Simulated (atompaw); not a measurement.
**Carbon: generating and testing a PAW (atompaw) potential**

Aim: build the potential from the settings below, then test how well it stands in for the atom: scattering, ghost states and the plane-wave cutoff that it needs.

Method: atompaw 4.2.0.5, PBE, scalar-relativistic.

### 1 Settings

Typed settings, in words:

```
element                 : carbon (C, Z = 6)
type                    : PAW
frozen core             : [He]
valence charge          : 4
reference configuration : 2s2 2p2
partial waves           : 2s (bound): rc 0.35 bohr; 2s channel at -0.55 Ry: rc 0.35 bohr; 2p (bound): rc 3.00 bohr; 2p channel at 0.05 Ry: rc 3.00 bohr; 3d channel at 0.4 Ry: rc 3.00 bohr; 3d channel at 1.6 Ry: rc 3.00 bohr
local potential         : bessel scheme, radius 2.65 bohr
core correction         : smooth core density matched at 2.90 bohr
augmentation charge     : besselshape compensation charge, radius 2.55 bohr; PAW radius 3.00 bohr; waves and projectors: custom rrkj vanderbiltortho
```

The nodes and maxima of the atom's own shells, from an earlier all-electron run, set the scale for the radii.

All-electron outer shells of the reference configuration (PBE, scalar-relativistic, ld1.x):

| shell | level (eV) | outermost node (bohr) | outermost maximum (bohr) |
| --- | --- | --- | --- |
| 1s | -273.38 | – | 0.17 |
| 2s | -13.75 | 0.38 | 1.22 |
| 2p | -5.29 | – | 1.20 |

### 2 Generation

File C.input:

```
C 6
GGA-PBE scalarrelativistic loggrid 1500 logderivrange -3 5 201
2 2 0 0 0 0
2 1 2
0 0 0
c
v
v
2
3.00 2.55 2.65 2.90
y
-0.55
n
y
0.05
n
y
0.4
y
1.6
n
custom rrkj vanderbiltortho besselshape
bessel
0.35
0.35
3.00
3.00
3.00
3.00
PWSCFOUT
UPFDX 0.0125d0 UPFXMIN -7.d0 UPFZMESH 6.d0
END
```

Run with:

```console
atompaw < C.input > C.log
```

What the program wrote to the file C (summary file):

```text
 Completed calculations for C (AE)

 Exchange-correlation type: GGA, Perdew-Burke-Ernzerhof

 Radial integration grid is logarithmic 
 r0 =   1.2320561E-03 h =   7.3923368E-03   n =      1500 rmax =   8.0000000E+01

 Scalar relativistic calculation

 AEatom converged in  29 iterations
   nz     =   6.00
   delta  =       9.256995764315E-17

 All Electron Orbital energies:         
  n  l      occupancy      energy
  1  0      2.0000000E+00 -2.0093082E+01
  2  0      2.0000000E+00 -1.0106695E+00
  2  1      2.0000000E+00 -3.8847583E-01

 Total energy
   Total                    :      -75.52962648694728

 ---
 Completed calculations for C (SC)

 Exchange-correlation type: GGA, Perdew-Burke-Ernzerhof

 Radial integration grid is logarithmic 
 r0 =   1.2320561E-03 h =   7.3923368E-03   n =      1500 rmax =   8.0000000E+01

 Scalar relativistic calculation

 SCatom converged in   1 iterations
   nz     =   6.00
   delta  =       2.165537914035E-17

 Valence Electron Orbital energies:         
  n  l      occupancy      energy
   2  0      2.0000000E+00 -1.0106695E+00
   2  1      2.0000000E+00 -3.8847583E-01

 Total energy
   Total                    :      -75.52962648798844
   Valence                  :      -17.76542050414089

 PAW parameters: 
       lmax =            2
         rc =    3.0024668247244426     
        irc =         1056
   rc_shape =    2.5516248300106272     
    rc_vloc =    2.6674029297610051     
    rc_core =    2.9149496982034768     
   Vloc: truncated form - Vps(r)=A.sin(qr)/r for r<rc
   Projector type: RRKJ pseudization + Vanderbilt ortho.
   Bessel compensation charge shape zeroed at   2.5516E+00

 Number of basis functions     6
 No.   n  nodes  l      Energy         Cp coeff         Occ
  1    2    1    0   -0.1010670E+01 -0.7522493E+02  0.2000000E+01
  2  999    2    0   -0.5500000E+00 -0.1558144E+02  0.0000000E+00
  3    2    0    1   -0.3884758E+00 -0.5978328E+01  0.2000000E+01
  4  999    1    1    0.5000000E-01 -0.1762345E+00  0.0000000E+00
  5  999    0    2    0.4000000E+00  0.1656159E+03  0.0000000E+00
  6  999    1    2    0.1600000E+01  0.1434751E+02  0.0000000E+00

 Eigenvalues of overlap operator (in the basis of projectors):
    1        5.84396763E-02
    2        3.06843917E-01
    3        4.48362529E-01
    4        1.97032079E+01
    5        2.79693606E+01
    6        5.60556963E+02

 Orbital leakage outside PAW augmentation regions
   orb  is_core?  %out_of_sphere
   1 0    T           0.00
   2 0    F           4.30
   2 1    F          11.57

 Summary of PAW energies
   Total valence energy     :    -17.76542103834669
   Smooth energy            :      7.16494326189922
   One center               :    -24.93036430024591
   Smooth kinetic           :      6.59617646616050
   Vloc energy              :      1.76041481641517
   Smooth exch-corr         :     -1.92752289419789
   One-center xc            :     -8.22816882363963
```

Wall time 1.3 s (1 thread, shared host).

Partial waves on a coarse radial grid (AE all-electron, PS pseudo):

```csv
r (bohr),2p AE,2p PS
0.115,0.0600,0.0055
0.231,0.1787,0.0218
0.346,0.3037,0.0481
0.462,0.4171,0.0835
0.577,0.5099,0.1259
0.692,0.5830,0.1737
0.808,0.6383,0.2255
0.923,0.6758,0.2780
1.038,0.6982,0.3298
1.154,0.7080,0.3791
1.269,0.7074,0.4234
1.385,0.6987,0.4620
1.500,0.6840,0.4930
1.615,0.6647,0.5162
1.731,0.6419,0.5312
1.846,0.6171,0.5381
1.962,0.5906,0.5373
2.077,0.5635,0.5298
2.192,0.5362,0.5165
2.308,0.5088,0.4985
2.423,0.4820,0.4774
2.538,0.4559,0.4542
2.654,0.4303,0.4300
2.769,0.4059,0.4059
2.885,0.3823,0.3823
3.000,0.3599,0.3599
```

### 3 Scattering by logarithmic derivatives

Taken from the files of the generation run. The phase is arctan(r·u′/u) with u = r·R, unwrapped, with energies in Ry. A pole is an energy at which the radial function vanishes at the test radius. The pseudo phase is shifted by a multiple of π to meet the all-electron one at the reference energy. Levels narrower than the energy grid can be missing from the poles. The last column is the largest difference on the grid between −1 and +1 Ry.

| channel | radius (bohr) | reference (Ry) | poles AE | poles PS | window around the reference with phases within 0.05 rad (Ry) | largest difference near zero (rad) |
| --- | --- | --- | --- | --- | --- | --- |
| s | 3.00 | -1.01 | -0.85, 3.18 | -0.85, 3.21 | below 4.7 | 0.003 |
| p | 3.00 | -0.39 | -0.17, 3.23 | -0.17, 3.49 | below 4.1 | 0.003 |
| d | 3.00 | 0.40 | 2.31 | 2.32 | below 3.8 | 0.000 |

Phases (rad) along the scan:

```csv
E (Ry),p AE,p PS,s AE,s PS
-3.00,1.373,1.373,1.361,1.361
-2.52,1.353,1.353,1.335,1.335
-2.04,1.325,1.325,1.292,1.292
-1.56,1.280,1.280,1.189,1.189
-1.08,1.187,1.187,-0.621,-0.621
-0.60,0.652,0.652,-1.736,-1.736
-0.12,-1.617,-1.617,-1.888,-1.887
0.36,-1.870,-1.869,-2.095,-2.094
0.84,-2.175,-2.172,-2.709,-2.706
1.32,-3.252,-3.210,-3.970,-3.964
1.80,-4.271,-4.240,-4.421,-4.418
2.28,-4.533,-4.511,-4.579,-4.576
2.76,-4.644,-4.622,-4.662,-4.659
3.24,-4.713,-4.687,-4.719,-4.715
3.72,-4.770,-4.734,-4.766,-4.763
4.20,-4.830,-4.774,-4.816,-4.816
4.68,-4.912,-4.815,-4.878,-4.923
```

### 4 Plane-wave convergence, by spherical Bessel functions

This step uses the generator's waves and projectors in a separate script. Basis: spherical Bessel functions vanishing at 20 bohr, q² up to the cutoff; potential fixed at the reference.

All-electron valence levels (Ry): 2s -1.0107, 2p -0.3885. The lowest levels of each channel (Ry) by cutoff; the last column sums, over occupied levels, occupation times the distance from the level at 400 Ry. A positive value at high cutoff is not a bound level.

```csv
cutoff (Ry),s #1,p #1,d #1,f #1,Σ f·Δε (mRy)
8,-0.6150,-0.3881,0.0725,0.1168,790.2
15,-0.6345,-0.3885,0.0725,0.1168,750.3
25,-0.6598,-0.3885,0.0725,0.1168,699.8
40,-0.7012,-0.3885,0.0725,0.1168,616.9
55,-0.7408,-0.3885,0.0725,0.1168,537.8
90,-0.8261,-0.3885,0.0725,0.1168,367.2
120,-0.8843,-0.3885,0.0725,0.1168,250.7
180,-0.9606,-0.3885,0.0725,0.1168,98.2
260,-0.9972,-0.3885,0.0725,0.1168,25.0
400,-1.0097,-0.3885,0.0725,0.1168,0.0
```

The sum stays within 10 mRy only somewhere over 300 Ry and within 1 mRy only somewhere over 300 Ry. The sum leaves out empty levels, which can need more. Ghost test: no level below the all-electron spectrum of its channel (s, p, d, f tested).

### 5 What came out

| quantity | value |
| --- | --- |
| cutoffs for 10 and 1 mRy, occupied levels | over 300 Ry and over 300 Ry |
| bound ghosts | none found |
| largest phase difference near zero energy, channels read | 0.003 rad |
| lowest eigenvalue of the overlap (Bessel basis) | 0.302 (p) |
| share of valence orbitals outside the PAW sphere | 2s 4 %, 2p 12 % |
| UPF file | written |

**Reading.** The potential is very hard: the looser tolerance needs over 300 Ry. The slowest occupied level is 2s: taken alone it needs over 300 Ry to come within 1 mRy, against 8 Ry for 2p. It is free of bound ghosts as far as tested. Near zero energy the phases of the channels with partial waves agree within 0.003 rad. All of this concerns the isolated atom, not yet a solid.
